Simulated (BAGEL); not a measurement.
# SiF3 (trifluorosilyl) at UHF/STO-3G (density fitting with cc-pvqz-jkfit)

Aim: the vertical electron affinity of SiF3 (trifluorosilyl) at UHF/STO-3G (density fitting with cc-pvqz-jkfit), from 2 runs. 

Program for the calculation: BAGEL 1.2.2.

2 further runs of the same task are left out: 2 set aside as unsound or not needed.

### 1 The system as given

SiF3 has 4 atoms, charge 0, and is taken as a doublet. As SMILES, `F[Si](F)F`. The coordinates come from a PBE0-D4/def2-TZVP relaxation.

Bond lengths: F1–Si2 1.581 Å, Si2–F3 1.581 Å, Si2–F4 1.581 Å. Angles: F1–Si2–F3 107.9°, F1–Si2–F4 107.9°, F3–Si2–F4 107.9°.

### 2 The energy at UHF/STO-3G (density fitting with cc-pvqz-jkfit)

The input, hf.json:

```json
{ "bagel": [

{
  "title": "molecule",
  "basis": "sto-3g",
  "df_basis": "cc-pvqz-jkfit",
  "angstrom": "true",
  "geometry": [
    { "atom": "F", "xyz": [       0.784850,      -0.507040,       1.151700 ] },
    { "atom": "Si", "xyz": [      -0.282750,       0.213060,       0.234280 ] },
    { "atom": "F", "xyz": [      -0.994260,      -0.892250,      -0.644340 ] },
    { "atom": "F", "xyz": [       0.492160,       1.186230,      -0.741640 ] }
  ]
},

{
  "title": "uhf",
  "nopen": 1
},

{
  "title": "print",
  "file": "orbitals.molden",
  "orbitals": "true"
}

]}
```

Run with:

```sh
$ BAGEL_NUM_THREADS=1 BAGEL hf.json > hf.out
```

What it wrote:

```text
* using 1 threads per process

  ===============================================================
  ===============================================================

  *** Geometry ***

  { "atom" : "F", "xyz" : [      1.483152,     -0.958167,      2.176398 ] },
  { "atom" : "Si", "xyz" : [     -0.534320,      0.402625,      0.442725 ] },
  { "atom" : "F", "xyz" : [     -1.878879,     -1.686108,     -1.217626 ] },
  { "atom" : "F", "xyz" : [      0.930048,      2.241650,     -1.401496 ] },

  Number of auxiliary basis functions:      466

  Since a DF basis is specified, we compute 2- and 3-index integrals:
    o Being stored without compression. Storage requirement is 0.002 GB

  Number of basis functions:       24
  Number of electrons      :       41

    * METHOD: MOLECULE                             0.09

  *** Open-shell HF ***

  === Nuclear Repulsion ===
   176.7984512233

      * DIIS with orbital gradients will be used.

  === UHF iteration (sto-3g) ===
      0       -579.61294170          0.04036943           0.02
      1       -579.72033567          0.00712079           0.02
      2       -579.72487885          0.00178793           0.02
      3       -579.72550927          0.00073291           0.02
      4       -579.72564472          0.00007987           0.02
      5       -579.72564759          0.00002066           0.02
      6       -579.72564811          0.00001233           0.02
      7       -579.72564831          0.00000428           0.02
      8       -579.72564833          0.00000023           0.02
      9       -579.72564833          0.00000006           0.02
     10       -579.72564833          0.00000001           0.02
     11       -579.72564833          0.00000001           0.02
    * SCF iteration converged.

    * S^2 (UHF) is 0.7574

    * Permanent dipole moment:
           (    0.419214,    -0.315703,    -0.347221) a.u.

    * METHOD: UHF                                  0.22

    * METHOD: PRINT                                0.00

  ===============================================================
```

It took 0.6 s on 1 thread of Intel Xeon 6975P-C (Granite Rapids), shared host; peak memory 0.08 GiB.

### 3 The singlet anion

The input, input.json:

```json
{ "bagel": [

{
  "title": "molecule",
  "basis": "sto-3g",
  "df_basis": "cc-pvqz-jkfit",
  "angstrom": true,
  "geometry": [
    { "atom": "F", "xyz": [    0.784850,   -0.507040,    1.151700 ] },
    { "atom": "Si", "xyz": [   -0.282750,    0.213060,    0.234280 ] },
    { "atom": "F", "xyz": [   -0.994260,   -0.892250,   -0.644340 ] },
    { "atom": "F", "xyz": [    0.492160,    1.186230,   -0.741640 ] }
  ]
},
{
  "title": "hf",
  "charge": -1
},
{
  "title": "print",
  "file": "orbitals.molden",
  "orbitals": true
}

]}
```

Run with:

```sh
$ BAGEL_NUM_THREADS=1 BAGEL input.json > input.out
```

What it wrote:

```text
* using 1 threads per process

  ===============================================================
  ===============================================================

  *** Geometry ***

  { "atom" : "F", "xyz" : [      1.483152,     -0.958167,      2.176398 ] },
  { "atom" : "Si", "xyz" : [     -0.534320,      0.402625,      0.442725 ] },
  { "atom" : "F", "xyz" : [     -1.878879,     -1.686108,     -1.217626 ] },
  { "atom" : "F", "xyz" : [      0.930048,      2.241650,     -1.401496 ] },

  Number of auxiliary basis functions:      466

  Since a DF basis is specified, we compute 2- and 3-index integrals:
    o Being stored without compression. Storage requirement is 0.002 GB

  Number of basis functions:       24
  Number of electrons      :       41

    * METHOD: MOLECULE                             0.09

  *** RHF ***

  === Nuclear Repulsion ===
   176.7984512233

      * DIIS with orbital gradients will be used.

  === RHF iteration (sto-3g) ===
      0       -579.46085911          0.01627092           0.01
      1       -579.52972963          0.00270422           0.01
      2       -579.53319804          0.00103796           0.01
      3       -579.53401186          0.00015149           0.01
      4       -579.53403125          0.00002907           0.01
      5       -579.53403173          0.00000417           0.01
      6       -579.53403174          0.00000050           0.01
      7       -579.53403174          0.00000005           0.01
      8       -579.53403174          0.00000001           0.01
    * SCF iteration converged.

    * Permanent dipole moment:
           (   -0.372166,     0.280760,     0.308596) a.u.

    * METHOD: HF                                   0.10

    * METHOD: PRINT                                0.00

  ===============================================================
```

It took 0.48 s on 1 thread of Intel Xeon 6975P-C (Granite Rapids), shared host; peak memory 0.08 GiB.

### 4 Outcome

At UHF/STO-3G (density fitting with cc-pvqz-jkfit):

```
                                                            quantity          value
                                          doublet SiF3: total energy  -579.72565 Eh
                                         doublet SiF3: dipole moment         1.60 D
                                                  doublet SiF3: ⟨S²⟩          0.757
                                         singlet anion: total energy  -579.53403 Eh
                                          singlet anion: HOMO energy        4.97 eV
                                          singlet anion: LUMO energy       23.95 eV
singlet anion: HOMO–LUMO gap (to an unbound level, set by the basis)       18.98 eV
                   vertical electron affinity (to the singlet anion)      -5.214 eV
```

What this shows: The anion lies 5.21 eV (503 kJ/mol) above the neutral: the electron isn't bound at this level, and such a value depends on the basis. Without diffuse functions anions come out too high. Hartree–Fock misses the correlation that binds many anions. In a minimal basis such a difference can be off by several eV, whatever the method. The HOMO (singlet anion) lies at positive energy, 4.97 eV: the electron is unbound at this level or held by a compact basis; values depend on the basis.
